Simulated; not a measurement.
## CaH4: the effect of target pressure

Crystal: CaH4.

```
Ca H
1.0
     4.16798    0.00000    0.00000
     0.00000    4.16798    0.00000
     0.00000    0.00000    4.16798
Ca H
1 4
Direct
  0.00000 0.00000 0.00000
  0.50000 0.00000 0.00000
  0.00000 0.50000 0.00000
  0.00000 0.00000 0.50000
  0.50000 0.50000 0.50000
```

The cell was built by a generator and needn't be a form met in nature.

Alike in all runs:

| Item | Value |
| --- | --- |
| Program | unnamed code |
| Task | relaxation of cell and atoms |
| Functional | PBE |
| Potentials or basis | built-in PAW |
| Cutoff | 420 eV (not typed: the program's choice for these potentials) |
| k mesh | 5 × 5 × 5 |
| Occupations | fermi-dirac, width 0.05 eV |
| Spin | no spin polarisation |

Each run relaxes the cell or the atoms first.

```tsv
target pressure	target pressure	relaxed volume (Å³/atom)
2 GPa	2 GPa	13.45
5 GPa	5 GPa	12.26
10 GPa	10 GPa	?
20 GPa	20 GPa	9.33
30 GPa	30 GPa	8.32
```

**Question.** What does the run with target pressure 10 GPa give?

**Answer.** Relaxed volume 10.93 Å³/atom.

Worked out: In Murnaghan's law V^(-B') rises as a straight line in P. The other rows fit best with B' = 2.6, V0 = 14.49 Å³/atom and B0 = 24 GPa, which gives 10.94 Å³/atom at 10 GPa, against the run's 10.93.

Caveats: the plane-wave basis is chosen anew once the cell has moved, so the energies of steps on either side of that aren't comparable; the volume moved by over 15 % (some runs).

Timing: 5 timed runs behind this (PBE cell relaxation; inputs of 5 atoms) took 1.9 to 4 s of wall time each (median 3.6 s), on 2 threads of Arm Neoverse V1. Launch command: `dft run input.yaml --threads 2 --pin off --max-ram 5632MiB --backend cpu --events-out ev --progress --plain --runs-dir out`. The hosts were shared, and the program was a development build.
